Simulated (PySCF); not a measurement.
**C2H9PSn (Sn(PMe2)H3): levels of theory compared**

Wanted: a comparison of 6 runs (HF/STO-3G, HF/3-21G, HF/def2-SVP, BLYP/STO-3G, PBE0/def2-SVP, SVWN5/def2-SVP) of C2H9PSn (Sn(PMe2)H3). Input form: a Python script.

The calculation is run with PySCF 2.14.0.

2 further runs of the same task are left out: 2 set aside as unsound or not needed.

### 1 The structure to begin with

C2H9PSn has 13 atoms, charge 0, and is taken as a singlet. As SMILES, `[H][Sn]([H])([H])[P](C)C`. The shape comes from GFN2-xTB, which is rough for such elements, and wasn't checked as a minimum.

Bond lengths: Sn1–P2 2.524 Å, P2–C3 1.843 Å, P2–C4 1.842 Å, C3–H5 1.088 Å, C3–H6 1.090 Å, C3–H7 1.088 Å, C4–H8 1.088 Å, C4–H9 1.090 Å, C4–H10 1.088 Å, Sn1–H11 1.677 Å, Sn1–H12 1.677 Å, Sn1–H13 1.695 Å. Some angles: Sn1–P2–C3 98.8°, Sn1–P2–C4 98.8°, C3–P2–C4 98.7°, P2–Sn1–H11 113.4°, P2–Sn1–H12 113.4°, P2–Sn1–H13 118.9°, P2–C3–H5 112.2°, P2–C3–H6 107.8°, P2–C3–H7 109.3°, P2–C4–H8 112.3°.

### 2 Energy and gradient at HF/STO-3G (run 1)

job.py

```python
from pyscf import gto

mol = gto.Mole()
mol.atom = [
    ('Sn', (0.442290, 0.677730, -1.792250)),
    ('P', (0.433600, 0.688030, 0.732140)),
    ('C', (0.986290, -1.045380, 1.024380)),
    ('C', (-1.372870, 0.455360, 1.008240)),
    ('H', (0.360100, -1.769390, 0.508050)),
    ('H', (0.940000, -1.232750, 2.096840)),
    ('H', (2.018660, -1.153540, 0.700000)),
    ('H', (-1.759520, -0.422670, 0.495390)),
    ('H', (-1.533090, 0.341490, 2.079990)),
    ('H', (-1.905310, 1.342200, 0.672350)),
    ('H', (1.984000, 0.696640, -2.451710)),
    ('H', (-0.288810, 2.028930, -2.465700)),
    ('H', (-0.305330, -0.606650, -2.607720)),
]
mol.basis = 'sto-3g'
mol.verbose = 4
mol.max_memory = 1860
mol.charge = 0
mol.build()

calc0 = mol.RHF()
calc0.conv_tol = 1e-10
calc0.kernel()
if not calc0.converged:
    calc0 = calc0.newton().run(calc0.mo_coeff, calc0.mo_occ)

e_tot = calc0.e_tot
print('E(%s) = %.9f' % ('HF', e_tot))
grad = calc0.nuc_grad_method().kernel()
calc0.analyze()
```

On the command line:

```bash
$ OMP_NUM_THREADS=1 python job.py
```

Standard output:

```text
PySCF version 2.14.0

[... 83 lines left out ...]
Two-electron Coulomb Energy =         3098.485546757050997
[... 9 lines left out ...]
MO #7   energy= -29.578308935595   occ= 2
[... 7 lines left out ...]
MO #15  energy= -18.1617157501735  occ= 2
[... 7 lines left out ...]
MO #23  energy= -3.54053672308863  occ= 2
[... 7 lines left out ...]
MO #31  energy= -0.859085809836271 occ= 2
[... 7 lines left out ...]
MO #39  energy= -0.40496001825347  occ= 2
[... 7 lines left out ...]
MO #47  energy= 0.509812200139516  occ= 0
[... 7 lines left out ...]
MO #55  energy= 0.760261060830649  occ= 0
[... 71 lines left out ...]
Dipole moment(X, Y, Z, Debye): -0.29903, -0.46904,  0.77310
```

Run time: 13 s. Hardware: 1 thread of Intel Xeon at 2.70GHz, shared host; peak memory 0.13 GiB.

### 3 Energy and gradient at HF/3-21G (run 2)

input.py

```python
# Sn(PMe2)H3
from pyscf import gto, scf

mol = gto.M(
    atom='''
Sn     0.835807     1.280724    -3.386862
P      0.819385     1.300188     1.383544
C      1.863818    -1.975482     1.935798
C     -2.594348     0.860506     1.905297
H      0.680490    -3.343663     0.960075
H      1.776343    -2.329560     3.962453
H      3.814715    -2.179875     1.322808
H     -3.325011    -0.798731     0.936151
H     -2.897120     0.645323     3.930611
H     -3.600514     2.536390     1.270557
H      3.749217     1.316459    -4.633060
H     -0.545772     3.834122    -4.659498
H     -0.576990    -1.146402    -4.927877
''',
    verbose=3,
    charge=0,
    spin=0,
    max_memory=1860,
    basis='3-21g',
    unit='bohr',
)

mf = scf.RHF(mol)
mf.conv_tol = 1e-10
mf.kernel()
if not mf.converged:
    mf = mf.newton().run(mf.mo_coeff, mf.mo_occ)

etot = mf.e_tot
print('E(%s) = %.9f' % ('HF', etot))
grad = mf.nuc_grad_method().kernel()
mf.analyze()
```

On the command line:

```bash
$ OMP_NUM_THREADS=1 python input.py
```

Standard output:

```text
converged SCF energy = -6415.78220838846
[... 19 lines left out ...]
MO #10  energy= -26.8942919544559  occ= 2
[... 9 lines left out ...]
MO #20  energy= -5.33528129101206  occ= 2
[... 9 lines left out ...]
MO #30  energy= -1.40111166029195  occ= 2
[... 9 lines left out ...]
MO #40  energy= -0.442913820456807 occ= 2
[... 9 lines left out ...]
MO #50  energy= 0.281047060486417  occ= 0
[... 9 lines left out ...]
MO #60  energy= 0.68051384134053   occ= 0
[... 9 lines left out ...]
MO #70  energy= 1.31053266057248   occ= 0
[... 9 lines left out ...]
MO #80  energy= 2.04768001960229   occ= 0
[... 14 lines left out ...]
Dipole moment(X, Y, Z, Debye): -0.80272, -1.26084,  0.71075
```

It took 10 s on 1 thread of Intel Xeon at 2.70GHz, shared host; peak memory 0.16 GiB.

Runs 3 to 5 aren't shown in full; the table further down has their settings and results.

### 4 Energy and gradient at SVWN5/def2-SVP (core potential) (run 6)

calc.py

```python
from pyscf import gto, dft

mol = gto.M(
    atom=[
    ('Sn', (0.442290, 0.677730, -1.792250)),
    ('P', (0.433600, 0.688030, 0.732140)),
    ('C', (0.986290, -1.045380, 1.024380)),
    ('C', (-1.372870, 0.455360, 1.008240)),
    ('H', (0.360100, -1.769390, 0.508050)),
    ('H', (0.940000, -1.232750, 2.096840)),
    ('H', (2.018660, -1.153540, 0.700000)),
    ('H', (-1.759520, -0.422670, 0.495390)),
    ('H', (-1.533090, 0.341490, 2.079990)),
    ('H', (-1.905310, 1.342200, 0.672350)),
    ('H', (1.984000, 0.696640, -2.451710)),
    ('H', (-0.288810, 2.028930, -2.465700)),
    ('H', (-0.305330, -0.606650, -2.607720)),
],
    ecp={'Sn': 'def2-svp'},
    basis='def2-svp',
    verbose=4,
    spin=0,
    max_memory=1860,
)

mf = dft.RKS(mol)
mf.xc = 'svwn'
mf.conv_tol = 1e-10
mf.grids.level = 5
mf.kernel()
if not mf.converged:
    mf = mf.newton().run(mf.mo_coeff, mf.mo_occ)

energy = mf.e_tot
print('E = %.10f Eh' % energy)
grad = mf.nuc_grad_method().kernel()
dip = mf.dip_moment()
pop, q = mf.mulliken_pop()
```

On the command line:

```bash
$ OMP_NUM_THREADS=1 python calc.py
```

Standard output:

```text
PySCF version 2.14.0

[... 91 lines left out ...]
converged SCF energy = -634.695396891266
[... 13 lines left out ...]
Dipole moment(X, Y, Z, Debye): -0.74045, -1.15387,  1.10605
[... 131 lines left out ...]
charge of   12H =     -0.04314
```

It took 60 s on 1 thread of Intel Xeon at 2.70GHz, shared host; peak memory 0.7 GiB.

### 5 All runs side by side

| run | level | core potential | integration grid | energy (Eh) | dipole moment (D) | HOMO energy (eV) | LUMO energy (eV) | wall time |
| --- | --- | --- | --- | --- | --- | --- | --- | --- |
| 1 | HF/STO-3G | – | – | -6380.301684 | 0.95 | -6.51 | 9.00 | 13 s |
| 2 | HF/3-21G | – | – | -6415.782208 | 1.66 | -8.87 | 2.88 | 10 s |
| 3 | HF/def2-SVP (core potential) | def2-svp | – | -634.869016 | 1.76 | -8.94 | 2.98 | 31 s |
| 4 | BLYP/STO-3G | – | 5 | -6383.271980 | 0.95 | -2.53 | 3.76 | 39 s |
| 5 | PBE0/def2-SVP (core potential) | def2-svp | 5 | -636.861275 | 1.74 | -6.55 | -0.21 | 1.7 min |
| 6 | SVWN5/def2-SVP (core potential) | def2-svp | 5 | -634.695397 | 1.76 | -5.54 | -1.22 | 60 s |

### 6 Outcome

```
                       quantity          value
            run 6: total energy  -634.69540 Eh
           run 6: dipole moment         1.76 D
             run 6: HOMO energy       -5.54 eV
             run 6: LUMO energy       -1.22 eV
           run 6: HOMO–LUMO gap        4.32 eV
run 6: largest force on an atom     0.801 eV/Å
```

**Reading.** The dipole moment (its size) runs from 0.95 D (HF/STO-3G) to 1.76 D (HF/def2-SVP). The two ends differ in basis and core potential. The HOMO–LUMO gap runs from 4.32 eV (SVWN5/def2-SVP) to 15.51 eV (HF/STO-3G). The two ends differ in method and basis and core potential. Totals of different functionals can't be ranked against each other. Some runs of one species differ in core potentials or relativity; totals across that change don't compare. In runs 1, 4 the basis is minimal, so the values are rough. In runs 1, 2, 4 relativity is left out where basis or elements ask for it. All runs together took 4.3 min, the longest 1.7 min.
